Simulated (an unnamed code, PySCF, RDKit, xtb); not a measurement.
**Which structure has the formula CH3SSn−?**

Given the formula CH3SSn− (charge -1) and nothing else, which arrangement of the atoms is the most stable in the gas at 298.15 K, and what are its properties?

Plan: many cheap relaxations first (GFN2-xTB), then density-functional screening, relaxation at r2SCAN-D4/def2-SVPD, vibrations and a final energy. The numbers are computed, not measured.

6 further runs of the same task are left out: 6 set aside as unsound or not needed.

## Step 1: Possible bonding patterns

A program enumerates the bonding patterns with one Lewis structure each (two rings at most, one unusual centre or charged pair), with their diastereomers. O–O, O–halogen and N–halogen bonds and N–N–N chains are not drawn. That gives 27 candidates.

c036 [C-]#[S][SnH3]; c086 [C-]#[SnH-][SH2+]; c109 [CH]1=[SH][SnH-]1; c167 [CH][SnH2][S-] (triplet); c213 [S-][CH2][SnH]; c215 [S-][CH]=[SnH2]; c216 [CH-]=[Sn-][SH2+]; c230 [SH2+][C-]=[SnH-]; c231 [CH2]1[SH]=[Sn-]1; c318 S[C-]=[SnH2]; c331 C#[S][SnH2-]; c359 [CH2]1[S][SnH-]1; c389 C[S]#[Sn-]; c391 [CH][SnH2][S-]; c478 C#[SH]=[SnH-]; c489 [CH2]=[Sn-][SH]; c597 [C-]1=[SH][SnH2]1; c710 [CH-]=[SnH][SH]; c729 S=[C-][SnH3]; c817 [S-][CH2][SnH] (triplet); c824 [C-]#[SH]=[SnH2]; c830 [CH-]1[S][SnH2]1; c838 S[CH]=[SnH-]; c885 [CH2]=[SnH][S-]; c925 [CH3][Sn-]=[S]; c953 C=[SH]#[Sn-]; c978 C=[S]=[SnH-].

Candidates are built by distance geometry, with a force field where one applies, in up to four conformers (letters a to d). 6 starts with atoms placed at random are added, to find patterns that the rules miss.

## Step 2: Cheap relaxation of all starts

All 35 starts are relaxed the same way. One of them, c128 (atoms placed at random), in full:

start.xyz

```xyz
6
c128
C      0.662700    -0.146310     1.706380
S      2.024520    -0.289240    -0.208090
Sn    -1.351010    -0.371640     1.499330
H      0.248820    -1.382560     0.081620
H     -0.157810     0.552090     0.009500
H      0.824620     0.638870     0.792780
```

The run is started by

```sh
$ xtb start.xyz --gfn 2 --opt --chrg -1
```

Output (excerpt; [...] marks lines left out):

```text
* xtb version 6.7.1
[...]
          :  # basis functions                  27          :
[...]
          :  # electrons                        18          :
[...]
          :  Hamiltonian                  GFN2-xTB          :
[...]
          :  net charge                         -1          :
          :  unpaired electrons                  0          :
[...]
   *** convergence criteria satisfied after 24 iterations ***
[...]
   *** GEOMETRY OPTIMIZATION CONVERGED AFTER 29 ITERATIONS ***
[...]
   *** convergence criteria satisfied after 3 iterations ***
[...]
         ::                     SUMMARY                     ::
         :::::::::::::::::::::::::::::::::::::::::::::::::::::
         :: total energy              -9.155666703077 Eh    ::
         :: gradient norm              0.000834373978 Eh/a0 ::
         :: HOMO-LUMO gap              2.305690310975 eV    ::
         ::.................................................::
         :: SCC energy                -9.194465615162 Eh    ::
         :: -> isotropic ES            0.119851690779 Eh    ::
         :: -> anisotropic ES         -0.000170634994 Eh    ::
         :: -> anisotropic XC         -0.000887685310 Eh    ::
         :: -> dispersion             -0.008012284585 Eh    ::
         :: repulsion energy           0.038798912085 Eh    ::
         :: add. restraining           0.000000000000 Eh    ::
         :: total charge              -1.000000000000 e     ::
         :::::::::::::::::::::::::::::::::::::::::::::::::::::
[...]
         9        2.0000           -0.1216526              -3.3103 (HOMO)
        10                         -0.0369201              -1.0046 (LUMO)
[...]
     #   Z          covCN         q      C6AA      α(0)
     1   6          2.782    -0.192    33.037     9.414
     2  16          2.716    -0.441   160.697    21.336
     3  50          2.121     0.098   459.094    45.671
     4   1          0.918     0.053     2.281     2.362
     5   1          0.408    -0.436   134.596    20.586
     6   1          0.924    -0.081     4.950     3.479
[...]
     #   Z sym  total        # sym  WBO       # sym  WBO       # sym  WBO
 ---------------------------------------------------------------------------
     1   6      3.499 --     3      1.318     2      1.126     6      0.960
     2  16      2.443 --     1      1.126     4      0.928     3      0.370
     3  50      2.478 --     1      1.318     5      0.761     2      0.370
     4   1      0.997 --     2      0.928
     5   1      0.810 --     3      0.761
     6   1      0.993 --     1      0.960
 ---------------------------------------------------------------------------
[...]
molecular dipole:
                 x           y           z       tot (Debye)
 q only:       -0.329       0.459      -0.691
   full:       -0.197       0.575      -1.024       3.026
molecular quadrupole (traceless):
[...]
          | TOTAL ENERGY               -9.155666703077 Eh   |
          | GRADIENT NORM               0.000834373978 Eh/α |
          | HOMO-LUMO GAP               2.305690310975 eV   |
           -------------------------------------------------
[...]
```

## Step 3: Distinct minima at GFN2-xTB

35 of the 35 relaxations converged; 11 ended on a minimum already found. 24 distinct structures remain, the lowest 22 here:

| label | start | SMILES after | spin | energy (kcal/mol) | note |
| --- | --- | --- | --- | --- | --- |
| c925a | drawn | [CH3][Sn-]=[S] | singlet | 0.0 |  |
| c231a | drawn | [CH2]1[S][SnH-]1 | singlet | 12.6 | bonds changed |
| c489a | drawn | [CH2]=[Sn-][SH] | singlet | 37.3 |  |
| c215a | drawn | [S][CH][SnH2] ‡ | singlet | 42.4 |  |
| c820 | random | [S][CH][SnH2] ‡ | singlet | 42.5 |  |
| c830a | drawn | [S][CH][SnH2] ‡ | singlet | 46.6 | bonds changed |
| c978a | drawn | [CH2][S][SnH] ‡ | singlet | 48.4 |  |
| c885a | drawn | [CH2][SnH][S] ‡ | singlet | 48.9 |  |
| c389a | drawn and random | [CH3][S][Sn] ‡ | singlet | 51.7 |  |
| c478a | drawn | C#[S][SnH2-] | singlet | 56.0 | bonds changed |
| c036a | drawn | C#[S][SnH2-] | singlet | 58.4 | bonds changed |
| c331a | drawn | C#[S][SnH2-] | singlet | 59.3 |  |
| c539 | random and drawn | S[CH]=[SnH-] | singlet | 59.6 |  |
| c817b | drawn | [S-][CH2][SnH] | triplet | 63.8 |  |
| c109a | drawn | [CH]1[SH][SnH]1 ‡ | singlet | 75.6 |  |
| c649 | random | [CH]1[SH][SnH]1 ‡ | singlet | 76.5 |  |
| c729a | drawn | S=[C-][SnH3] | singlet | 81.8 |  |
| c710a | drawn | [CH-]=[SnH][SH] | singlet | 90.0 |  |
| c824a | drawn | [C][S][Sn].[H].[H].[H] ‡ | singlet | 91.1 | loosely bound |
| c086a | drawn | [CH-]=[SnH][SH] | singlet | 93.3 | bonds changed |
| c318a | drawn | [H].[S][C][SnH2] ‡ | singlet | 94.3 | loosely bound |
| c216a | drawn | [CH][Sn].[SH2] ‡ | singlet | 119.9 | loosely bound |

‡ marks the bonded skeleton alone, with all bonds drawn single: no Lewis structure was assigned that passes a check against the bond lengths.

GFN2-xTB has no spin polarisation, so it can't rank spin states and is rough for open shells.

## Step 4: Second filter: single points

A choice of the minima (the low ones first, few conformers of a pattern, up to a cap) and the lowest that fell apart get a single point at r2SCAN-D4/def2-SVPD on the tight-binding geometry, and one at HF/STO-3G for comparison. The lowest singlets are also tried as triplets at the same geometry (label ending in t). The first, c925a:

input.yaml

```yaml
crystal:
  periodic: [false, false, false]
  atoms:
    - {symbol: C, position_ang: [0.702191, -0.291534, 1.044040]}
    - {symbol: S, position_ang: [0.286511, -1.710471, -2.299549]}
    - {symbol: Sn, position_ang: [-0.737475, -0.270720, -0.813387]}
    - {symbol: H, position_ang: [1.697557, 0.077313, 0.791536]}
    - {symbol: H, position_ang: [0.839490, -1.295793, 1.446890]}
    - {symbol: H, position_ang: [0.338144, 0.329417, 1.868952]}
basis:
  gaussian: {orbitals: def2-SVPD}
scf: {lower_state_search: off}
hamiltonian: {xc: {name: r2SCAN}, dispersion: d4}
total_charge: -1
```

The run is started by

```sh
$ dft run input.yaml --threads 2 --pin off --max-ram 4350MiB --events-out events.jsonl --progress --plain --runs-dir runs
```

Output (excerpt; [...] marks lines left out):

```text
Warning: RAYON_NUM_THREADS=2 ignored (pool sized by the plan → 2); use --threads N
Functional definition: r2SCAN
  name "r2SCAN"
[...]
984 factors; their error is unknown
[...]
mean field -17751.62304421 eV, -652.3601143925 hartree, gradient 7.5e-6 eV, S^2 0.000000; 0 other end points of the search recorded, 0 dependent functions left out
reference -17751.62305817 eV, -652.3601149055 hartree; 24, 24 occupied and 79, 79 virtual orbitals, 984 factors
Total energy: -17751.65788458 eV, -652.3613947523 hartree
Checks for a lower state left out: stability, starts, cluster_reference, orbital_swaps, neighbouring_geometries, increment
```

Wall time 1.8 s (2 threads of Arm Neoverse V1, shared host).

Relative energies in kcal/mol, each column from its lowest structure that stays in one piece:

| label | SMILES | spin | GFN2-xTB | HF/STO-3G | r2SCAN-D4/def2-SVPD |
| --- | --- | --- | --- | --- | --- |
| c925a | [CH3][Sn-]=[S] | singlet | 0.0 | 4.6 | 0.0 |
| c231a | [CH2]1[S][SnH-]1 | singlet | 12.6 | 0.0 | 23.7 |
| c489a | [CH2]=[Sn-][SH] | singlet | 37.3 | 34.4 | 27.3 |
| c925at | [CH3][Sn-]=[S] | triplet | – | – | 33.5 |
| c215a | [S][CH][SnH2] ‡ | singlet | 42.4 | 44.5 | 57.4 |
| c489at | [CH2]=[Sn-][SH] | triplet | – | – | 66.7 |
| c231at | [CH2]1[S][SnH-]1 | triplet | – | – | 91.7 |
| c230a | [H].[SH][C][SnH] ‡ | singlet | 127.3 | 247.5 | 140.7 |

‡ marks the bonded skeleton alone, with all bonds drawn single: no Lewis structure was assigned that passes a check against the bond lengths.

## Step 5: A second chance for lost patterns

Some ordinary bonding patterns rearranged or fell apart under GFN2-xTB. Their starts are relaxed at r2SCAN-D4/def2-SVPD instead (label ending in r). The first, c318ar:

input.yaml

```yaml
crystal:
  periodic: [false, false, false]
  atoms:
    - {symbol: C, position_ang: [-0.174163, -1.129289, -0.317026]}
    - {symbol: S, position_ang: [-0.792191, 0.401824, -1.030017]}
    - {symbol: Sn, position_ang: [0.903912, -0.983227, 1.264872]}
    - {symbol: H, position_ang: [0.342843, 0.534523, -1.867806]}
    - {symbol: H, position_ang: [1.517968, -2.449300, 2.010141]}
    - {symbol: H, position_ang: [1.219085, 0.525760, 2.013896]}
basis:
  gaussian: {orbitals: def2-SVPD}
total_charge: -1
hamiltonian: {xc: r2scan, dispersion: d4}
relax: {f_tol: 0.01}
scf: {lower_state_search: "off"}
```

The run is started by

```sh
$ dft run input.yaml --threads 2 --pin off --max-ram 4350MiB --events-out events.jsonl --progress --plain --runs-dir runs
```

Output (excerpt; [...] marks lines left out):

```text
Warning: RAYON_NUM_THREADS=2 ignored (pool sized by the plan → 2); use --threads N
[...]
Functional definition: r2SCAN
  name "r2SCAN"
[...]
984 factors; their error is unknown
[...]
mean field -17746.05775244 eV, -652.1555936923 hartree, gradient 2.5e-6 eV, S^2 0.000000; 0 other end points of the search recorded, 0 dependent functions left out
[...]
reference -17746.05776972 eV, -652.1555943271 hartree; 24, 24 occupied and 79, 79 virtual orbitals, 984 factors
relax step   1: F+E_penalty+E_count = -17746.09565903 eV  Δ(F+E_penalty+E_count) = +0.000e0 eV  max|allowed force component| = 1.810e0 eV/Å  Δτ_max = 0.0000 Å  (19 SCF iters, accepted)
[...]
relax step   5: F+E_penalty+E_count = -17746.70363257 eV  Δ(F+E_penalty+E_count) = -9.346e-2 eV  max|allowed force component| = 7.432e-1 eV/Å  Δτ_max = 0.1960 Å  (28 SCF iters, accepted)
[...]
relax step  18: F+E_penalty+E_count = -17747.32164048 eV  Δ(F+E_penalty+E_count) = -2.682e-5 eV  max|allowed force component| = 3.491e-3 eV/Å  Δτ_max = 0.0021 Å  (15 SCF iters, accepted)
Total energy: -17747.32165752 eV, -652.2020413472 hartree
Atom 0 at     0.374007    -0.953430    -0.455974 Å, force     0.001126    -0.003251     0.001089 eV/Å
Atom 1 at    -0.198730     0.534515    -0.950086 Å, force    -0.001232     0.003491    -0.000787 eV/Å
Atom 2 at     1.669939    -0.948922     1.279220 Å, force    -0.000241     0.000479    -0.002380 eV/Å
Atom 3 at    -0.718013     0.322505    -2.239015 Å, force     0.000641    -0.000400     0.000187 eV/Å
Atom 4 at     0.921467    -2.349735     2.070237 Å, force    -0.000129    -0.001895     0.000731 eV/Å
Atom 5 at     0.968784     0.295358     2.369678 Å, force    -0.000166     0.001577     0.001161 eV/Å
Dipole moment:     0.105001     0.239701    -0.057923 e Å
Checks for a lower state left out: stability, starts, cluster_reference, orbital_swaps, neighbouring_geometries, increment
```

Run time: 38 s. Hardware: 2 threads of Arm Neoverse V1, shared host.

Energies at r2SCAN-D4/def2-SVPD after that relaxation, from the lowest structure of the screen (which was not relaxed at this level):

| label | SMILES | spin | energy (kcal/mol) |
| --- | --- | --- | --- |
| c318ar | [SH][C][SnH2] ‡ | singlet | 100.0 |

‡ marks the bonded skeleton alone, with all bonds drawn single: no Lewis structure was assigned that passes a check against the bond lengths.

## Step 6: Third filter: density-functional geometries

3 candidates are relaxed at r2SCAN-D4/def2-SVPD (chosen among the lowest in one piece). The first, c925a:

input.yaml

```yaml
crystal:
  periodic: [false, false, false]
  atoms:
    - {symbol: C, position_ang: [0.702191, -0.291534, 1.044040]}
    - {symbol: S, position_ang: [0.286511, -1.710471, -2.299549]}
    - {symbol: Sn, position_ang: [-0.737475, -0.270720, -0.813387]}
    - {symbol: H, position_ang: [1.697557, 0.077313, 0.791536]}
    - {symbol: H, position_ang: [0.839490, -1.295793, 1.446890]}
    - {symbol: H, position_ang: [0.338144, 0.329417, 1.868952]}
basis:
  gaussian: {orbitals: def2-SVPD}
hamiltonian: {xc: r2scan, dispersion: d4}
relax: {f_tol: 0.003}
total_charge: -1
scf: {lower_state_search: off}
```

The run is started by

```sh
$ dft run input.yaml --threads 2 --pin off --max-ram 4350MiB --events-out events.jsonl --progress --plain --runs-dir runs
```

Output (excerpt; [...] marks lines left out):

```text
Warning: RAYON_NUM_THREADS=2 ignored (pool sized by the plan → 2); use --threads N
[...]
Functional definition: r2SCAN
  name "r2SCAN"
[...]
984 factors; their error is unknown
[...]
mean field -17751.62304409 eV, -652.3601143880 hartree, gradient 5.4e-6 eV, S^2 0.000000; 0 other end points of the search recorded, 0 dependent functions left out
[...]
reference -17751.62305805 eV, -652.3601149010 hartree; 24, 24 occupied and 79, 79 virtual orbitals, 984 factors
relax step   1: F+E_penalty+E_count = -17751.65787050 eV  Δ(F+E_penalty+E_count) = +0.000e0 eV  max|allowed force component| = 7.583e-1 eV/Å  Δτ_max = 0.0000 Å  (17 SCF iters, accepted)
[...]
relax step   6: F+E_penalty+E_count = -17751.71612983 eV  Δ(F+E_penalty+E_count) = -4.309e-6 eV  max|allowed force component| = 5.719e-3 eV/Å  Δτ_max = 0.0004 Å  (14 SCF iters, accepted)
[...]
relax step   7: F+E_penalty+E_count = -17751.71613287 eV  Δ(F+E_penalty+E_count) = -3.041e-6 eV  max|allowed force component| = 6.386e-4 eV/Å  Δτ_max = 0.0021 Å  (15 SCF iters, accepted)
Total energy: -17751.71614684 eV, -652.3635358510 hartree
Atom 0 at     0.678373    -0.284483     1.028877 Å, force     0.000224    -0.000105    -0.000334 eV/Å
Atom 1 at     0.371160    -1.706765    -2.188067 Å, force    -0.000014     0.000026    -0.000473 eV/Å
Atom 2 at    -0.745244    -0.231699    -0.740563 Å, force     0.000220    -0.000330     0.000321 eV/Å
Atom 3 at     1.671105     0.061826     0.693017 Å, force    -0.000080     0.000382     0.000023 eV/Å
Atom 4 at     0.796453    -1.331182     1.357798 Å, force    -0.000639     0.000041     0.000365 eV/Å
Atom 5 at     0.354570     0.330515     1.887420 Å, force     0.000289    -0.000013     0.000098 eV/Å
Dipole moment:    -0.397837     0.599178     0.661362 e Å
Checks for a lower state left out: stability, starts, cluster_reference, orbital_swaps, neighbouring_geometries, increment
```

It took 14 s on 2 threads of Arm Neoverse V1, shared host.

Energy change by step (eV): 0.0000, -0.0512, -0.0580, -0.0579, -0.0583, -0.0583, -0.0583.

After the run. Bond lengths: C1–Sn3 2.272 Å, S2–Sn3 2.349 Å, C1–H4 1.104 Å, C1–H5 1.103 Å, C1–H6 1.105 Å. Angles: C1–Sn3–S2 99.6°, Sn3–C1–H4 108.6°, Sn3–C1–H5 108.7°, Sn3–C1–H6 114.1°, H4–C1–H5 107.0°, H4–C1–H6 109.0°, H5–C1–H6 109.1°.

## Step 7: After refinement

| label | spin | r2SCAN-D4/def2-SVPD (kcal/mol) | r2SCAN-D4/def2-SVPD, relaxed (kcal/mol) | time |
| --- | --- | --- | --- | --- |
| c925a | singlet | 0.0 | 0.0 | 14 s |
| c231a | singlet | 23.7 | 23.1 | 14 s |
| c489a | singlet | 27.3 | 27.7 | 21 s |

c925a: Bond lengths: C1–Sn3 2.272 Å, S2–Sn3 2.349 Å, C1–H4 1.104 Å, C1–H5 1.103 Å, C1–H6 1.105 Å. Angles: C1–Sn3–S2 99.6°, Sn3–C1–H4 108.6°, Sn3–C1–H5 108.7°, Sn3–C1–H6 114.1°, H4–C1–H5 107.0°, H4–C1–H6 109.0°, H5–C1–H6 109.1°.

c231a: Bond lengths: C1–S2 1.830 Å, C1–Sn3 2.250 Å, S2–Sn3 2.575 Å, C1–H4 1.099 Å, C1–H5 1.099 Å, Sn3–H6 1.815 Å. Angles: C1–S2–Sn3 58.6°, S2–C1–Sn3 77.5°, C1–Sn3–S2 43.9°, S2–C1–H4 113.6°, S2–C1–H5 113.5°, Sn3–C1–H4 117.5°, Sn3–C1–H5 117.8°, C1–Sn3–H6 92.6°, S2–Sn3–H6 94.9°, H4–C1–H5 112.5°.

c489a: Bond lengths: C1–Sn3 2.039 Å, S2–Sn3 2.613 Å, C1–H4 1.101 Å, C1–H5 1.101 Å, S2–H6 1.353 Å. Angles: C1–Sn3–S2 98.1°, Sn3–C1–H4 126.5°, Sn3–C1–H5 119.9°, Sn3–S2–H6 94.0°, H4–C1–H5 113.5°.

## Step 8: Harmonic analysis of the finalists

The lowest few in one piece go on as finalists. Harmonic vibrations at r2SCAN-D4/def2-SVPD test each finalist and give the zero-point energy and the thermal terms. The first, c925a:

input.yaml

```yaml
crystal:
  periodic: [false, false, false]
  atoms:
    - {symbol: C, position_ang: [0.678373, -0.284483, 1.028877]}
    - {symbol: S, position_ang: [0.371160, -1.706765, -2.188067]}
    - {symbol: Sn, position_ang: [-0.745244, -0.231699, -0.740563]}
    - {symbol: H, position_ang: [1.671105, 0.061826, 0.693017]}
    - {symbol: H, position_ang: [0.796453, -1.331182, 1.357798]}
    - {symbol: H, position_ang: [0.354570, 0.330515, 1.887420]}
basis:
  gaussian:
    orbitals: def2-SVPD
total_charge: -1
hamiltonian:
  xc: r2scan
  dispersion: d4
scf:
  lower_state_search: "off"
phonons: {}
```

The run is started by

```sh
$ dft run input.yaml --threads 2 --pin off --max-ram 4350MiB --events-out events.jsonl --progress --plain --runs-dir runs
```

Output (excerpt; [...] marks lines left out):

```text
Warning: RAYON_NUM_THREADS=2 ignored (pool sized by the plan → 2); use --threads N
Functional definition: r2SCAN
  name "r2SCAN"
[...]
984 factors; their error is unknown
[...]
mean field -17751.68088256 eV, -652.3622399127 hartree, gradient 5.7e-6 eV, S^2 0.000000; 0 other end points of the search recorded, 0 dependent functions left out
[...]
reference -17751.68089644 eV, -652.3622404226 hartree; 24, 24 occupied and 79, 79 virtual orbitals, 984 factors
[...]
984 factors; their error is unknown
mean field -17751.68076896 eV, -652.3622357379 hartree, gradient 2.5e-6 eV, S^2 0.000000; 0 other end points of the search recorded, 0 dependent functions left out
[...]
reference -17751.68078283 eV, -652.3622362478 hartree; 24, 24 occupied and 79, 79 virtual orbitals, 984 factors
[...]
984 factors; their error is unknown
[...]
reference -17751.68083403 eV, -652.3622381292 hartree; 24, 24 occupied and 79, 79 virtual orbitals, 984 factors
Total energy: -17751.71619065 eV, -652.3635374609 hartree
Atom 0 at     0.678373    -0.284483     1.028877 Å, force    -0.000104     0.000048    -0.000343 eV/Å
Atom 1 at     0.371160    -1.706765    -2.188067 Å, force    -0.000235    -0.000167    -0.001110 eV/Å
Atom 2 at    -0.745244    -0.231699    -0.740563 Å, force     0.000882    -0.000476     0.000843 eV/Å
Atom 3 at     1.671105     0.061826     0.693017 Å, force    -0.000119     0.000457     0.000074 eV/Å
Atom 4 at     0.796453    -1.331182     1.357798 Å, force    -0.000658     0.000080     0.000406 eV/Å
Atom 5 at     0.354570     0.330515     1.887420 Å, force     0.000234     0.000058     0.000129 eV/Å
Dipole moment:    -0.397835     0.599177     0.661362 e Å
Vibrations: 37.24 145.30 391.11 410.77 520.26 639.23 1096.16 1400.62 1403.24 2979.96 3089.57 3099.81 cm⁻¹, zero-point energy 0.943101 eV
Checks for a lower state left out: stability, starts, cluster_reference, orbital_swaps, neighbouring_geometries, increment
```

Run time: 61 s. Hardware: 2 threads of Arm Neoverse V1, shared host.

## Step 9: Zero-point energy and free-energy terms

At 298.15 K and 1 atm, ideal gas, rigid rotor and harmonic oscillator:

| label | SMILES | spin | point group | lowest mode (cm⁻¹) | zero-point (kcal/mol) | G − E (kcal/mol) |
| --- | --- | --- | --- | --- | --- | --- |
| c925a | [CH3][Sn-]=[S] | singlet | C1 | 37 | 21.7 | 2.3 |
| c231a | [CH2]1[S][SnH-]1 | singlet | C1 | 266 | 20.0 | 1.6 |
| c489a | [CH2]=[Sn-][SH] | singlet | Cs | 154 | 19.4 | 0.5 |

Chiral structures get −RT ln 2 for their mirror image.

## Step 10: Energies at the top level

Single points at CCSD(T)/def2-SVPD + MP2/def2-TZVPPD - MP2/def2-SVPD on the refined geometries decide the order.

c925a, CCSD(T)/def2-SVPD:

Changes to input.yaml since step 8:

```diff
@@ -12,8 +12,5 @@
     orbitals: def2-SVPD
+correlation:
+  method: ccsd_t
+  frozen_orbitals: {Sn: 4, S: 5, H: 0, C: 1}
 total_charge: -1
-hamiltonian:
-  xc: r2scan
-  dispersion: d4
-scf:
-  lower_state_search: "off"
-phonons: {}
```

The run is started by

```sh
$ dft run input.yaml --threads 2 --pin off --max-ram 4350MiB --events-out events.jsonl --progress --plain --runs-dir runs
```

Output (excerpt; [...] marks lines left out):

```text
Warning: RAYON_NUM_THREADS=2 ignored (pool sized by the plan → 2); use --threads N
Functional definition: HF
  name "HF"
[...]
1110 factors; integrals over basis functions are off by at most 1.1e-3 eV
[...]
mean field -17698.31957378 eV, -650.4012479844 hartree, gradient 2.0e-6 eV, S^2 0.000000; 1 other end points of the search recorded, 0 dependent functions left out
10 core orbitals not correlated: weight in the atoms' cores, before any rotation towards them, 1.000 or more for the frozen orbitals, at most 0.000 for the correlated occupied ones
reference -17698.31957378 eV, -650.4012479844 hartree; 14, 14 occupied and 79, 79 virtual orbitals, 1110 factors
second order -11.12188016 eV of doubles, -0.00000000 eV of singles
cycle   1  -11.62303752 eV  change   -5.0e-1 eV  update   1.1e-1
[...]
cycle  11  -12.06140702 eV  change    1.2e-5 eV  update   2.2e-5
perturbative correction -0.54530516 eV, -0.0200395949 hartree
Total energy: -17710.92628595 eV, -650.8645361118 hartree
```

Wall time 9.3 s (2 threads of Arm Neoverse V1, shared host); peak memory 0.46 GiB.

(Continued in part 2 of 2.)
